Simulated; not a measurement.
# BeHg3: one candidate structure, part 2 of 2

Aim: relax BeHg3 from this start, BiF3 (D0_3) type (Fm-3m, No. 225), and see where it ends.

DFT PBE, scalar-relativistic, plane waves, PAW. The steps go on from the part before.

### 4 Relaxation repeated from the new cell

The input, input.yaml:

```yaml
crystal:
  lattice:
    - [0.0, 3.5003836247, 3.5003836247]
    - [3.5003836247, 0.0, 3.5003836247]
    - [3.5003836247, 3.5003836247, 0.0]
  atoms:
    - { symbol: Be, position: [0.0, 0.0, 0.0] }
    - { symbol: Hg, position: [0.5, 0.5, 0.5] }
    - { symbol: Hg, position: [0.25, 0.25, 0.25] }
    - { symbol: Hg, position: [0.75, 0.75, 0.75] }
basis:
  ecutwfc: 420
kpoints:
  mp_grid: { grid: [12, 12, 12] }
hamiltonian:
  xc: pbe
scf:
  occupations: { method: gaussian, width: 0.1 }
output:
  forces: true
  stress: true
  eigenvalues: true
  write_density: true
  write_potential: true
  elf: true
  volumetric_format: npy
relax:
  adjacent_minimum: "off"
  f_tol: 0.01
  max_steps: 80
  cell: { stress_tol: 0.05 }
```

Run with:

```bash
> dft run input.yaml --threads 1 --pin off --max-ram 2560MiB --backend cpu --events-out ev --progress --plain --runs-dir out
```

Output, cut to the lines that bear on the results:

```text
Warning: RAYON_NUM_THREADS=1 ignored (pool sized by the plan → 1); use --threads N
[...]
Pseudopotentials: kind: paw
Pseudopotential: Be, paw, valence charge 2, recommended cutoff 420 eV (normal), Be.paw
Pseudopotential: Hg, paw, valence charge 20, recommended cutoff 420 eV (normal), Hg.paw
Functional definition: PBE
[...]
Crystal: 4 atoms, lattice volume = 85.778 Å³
Basis set: ecut = 420 eV, 1687 PW (Γ), exchange–correlation on 72×72×72 points (8 copies of the dense FFT grid, shifted against one another)
Bands: 38, of which v1, the nominal top of the filled ones, is band 31 counted from 1 (30 counted from 0)
Symmetry: 48 space group operations
Space group: Fm-3m (ITA 225), of the structure as read, at distance tolerance 4.4e-5 Å
k-points: 72 of 1728
[...]
SCF iter   1: F=—  HF=-41530.954070 eV  |F-HF|=—  |Δ(HF+E_count)|=         —  Δρ=1.94e-3  dr2=7.80e-3  ethr=1.77e-3  ⟨swp⟩=6.4  Hψ=10503  notcnv=0  defer=6
[...]
  atom   2  Hg     0.00000000    -0.00000000    -0.00000000
  atom   3  Hg     0.00000000     0.00000000    -0.00000000
  atom   4  Hg     0.00000000    -0.00000000     0.00000000
[...]
--- Stress (GPa, compression-positive) ---
       -0.003627       0.000000       0.000000
        0.000000      -0.003627       0.000000
       -0.000000      -0.000000      -0.003627
  P = ⅓ Tr σ = -0.0036 GPa (-0.036 kbar)
--- Band table (eV; the first three rows and the last of 72) ---
[...]
--- Relaxed structure (1 steps of the walk, 1 accepted, 1 SCFs on fresh bases) ---
  F+E_penalty+E_count = -41530.95477754 eV   max|allowed force component| = 4.626e-18 eV/Å   (the final SCF, on the basis selected at the relaxed cell)
  cell:  # Å, volume = 85.7782 Å³
    - [0.0, 3.5003836247, 3.5003836247]
    - [3.5003836247, 0.0, 3.5003836247]
    - [3.5003836247, 3.5003836247, 0.0]
  atoms:
    - { symbol: Be, position: [0.0, 0.0, 0.0] }
    - { symbol: Hg, position: [0.5, 0.5, 0.5] }
    - { symbol: Hg, position: [0.25, 0.25, 0.25] }
    - { symbol: Hg, position: [0.7500000000000001, 0.7500000000000001, 0.7500000000000001] }
```

It took 43 s on 1 thread of Arm Neoverse N1, shared host; peak memory 0.46 GiB.

Relaxation path:

```csv
step,energy from step 1 (eV/cell),largest force component (eV/Å),pressure (GPa),volume (Å³)
1,0.0000,0.0000,0.00,85.78
2,0.0000,0.0000,0.00,85.78
```

Step 1 is the start. Step 2 repeats the geometry before it on a plane-wave basis chosen anew for that cell, so its energy need not be comparable with the rows above.

Lengths and angles in the start's conventional setting:

|  | before | after | change |
| --- | --- | --- | --- |
| a (Å) | 7.001 | 7.001 | 0.0 % |
| b (Å) | 7.001 | 7.001 | 0.0 % |
| c (Å) | 7.001 | 7.001 | 0.0 % |
| volume (Å³/atom) | 21.44 | 21.44 | 0.0 % |
| shortest distance (Å) | 3.031 | 3.031 | 0.0 % |
| space group (0.01 Å) | Fm-3m | Fm-3m | same |

Forces and stress were held to the start's 48 operations: a distortion of lower symmetry was not tested.

The maps below are laid out on this run's own conventional cell (a, b, c = 7.001, 7.001, 7.001 Å).

Density in a lattice plane of the grid's cell (edges 7.00 and 7.00 Å, at 0.000 of the third edge), which holds Be and Hg.

Ten even steps from '0' (0.04 e/Å³) to '9' (16.69 e/Å³):
```
000000000025752000000000
000000000001210000000000
000000000000000000000000
000000000000000000000000
000000000000000000000000
000000000000000000000000
000000000000000000000000
210000000000000000000001
752000000000000000000025
973100000000000000000137
752000000000000000000025
210000000000000000000001
000000000000000000000000
000000000000000000000000
000000000000000000000000
000000000000000000000000
000000000000000000000000
000000000001210000000000
000000000025752000000000
000000000137973100000000
```
Columns run along the first of these edges and rows up along the second, over one cell in 24 and 20 even steps from the bottom left corner. Atoms in the plane (fractional): Be at (0.00, 0.00), Be at (0.50, 0.50), Hg at (0.00, 0.50), Hg at (0.50, 0.00).

ELF in the same plane.

Values, 12 rows by 12 columns:
```
0.26 0.59 0.34 0.14 0.25 0.43 0.51 0.44 0.25 0.14 0.34 0.60
0.43 0.34 0.18 0.13 0.15 0.25 0.29 0.25 0.15 0.13 0.19 0.34
0.15 0.14 0.13 0.11 0.13 0.14 0.15 0.14 0.13 0.11 0.13 0.14
0.29 0.25 0.15 0.13 0.18 0.34 0.43 0.34 0.19 0.13 0.15 0.25
0.51 0.43 0.25 0.14 0.34 0.59 0.26 0.60 0.34 0.14 0.25 0.44
0.77 0.51 0.29 0.15 0.43 0.26 0.00 0.26 0.43 0.15 0.29 0.51
0.51 0.44 0.25 0.14 0.34 0.60 0.26 0.59 0.34 0.14 0.25 0.43
0.29 0.25 0.15 0.13 0.19 0.34 0.43 0.34 0.18 0.13 0.15 0.25
0.15 0.14 0.13 0.11 0.13 0.14 0.15 0.14 0.13 0.11 0.13 0.14
0.43 0.34 0.19 0.13 0.15 0.25 0.29 0.25 0.15 0.13 0.18 0.34
0.26 0.60 0.34 0.14 0.25 0.44 0.51 0.43 0.25 0.14 0.34 0.59
0.00 0.26 0.43 0.15 0.29 0.51 0.77 0.51 0.29 0.15 0.43 0.26
```
Columns run along the first of these edges and rows up along the second, over one cell in 12 and 12 even steps from the bottom left corner. Atoms in the plane (fractional): Be at (0.00, 0.00), Be at (0.50, 0.50), Hg at (0.00, 0.50), Hg at (0.50, 0.00).

Both are smooth fields of the valence electrons: close to the nuclei they are not physical.

The highest ELF values outside the cores: 0.62 in the shell around Be, 0.9 Å from Be.

### 5 Results

The summary covers parts 1 to 2. Changes of volume or cell count from the first structure of part 1.

Formation energies count from the elements, computed with the same settings in runs not shown here.

| quantity | value |
| --- | --- |
| cell (conventional) | a = 7.001 Å, b = 7.001 Å, c = 7.001 Å, α = 90.00°, β = 90.00°, γ = 90.00° |
| space group | Fm-3m (No. 225) |
| volume | 21.44 Å³/atom |
| gap on the mesh | none (metal) |
| formation energy from the elements | +0.535 eV/atom |

The space group stayed Fm-3m, and from the first guess the volume went from 23.65 to 21.44 Å³/atom. The formation energy of +0.54 eV/atom is positive, so the elements lie lower than this structure; another structure of the compound can lie lower. The runs treat Hg without spin-orbit coupling.
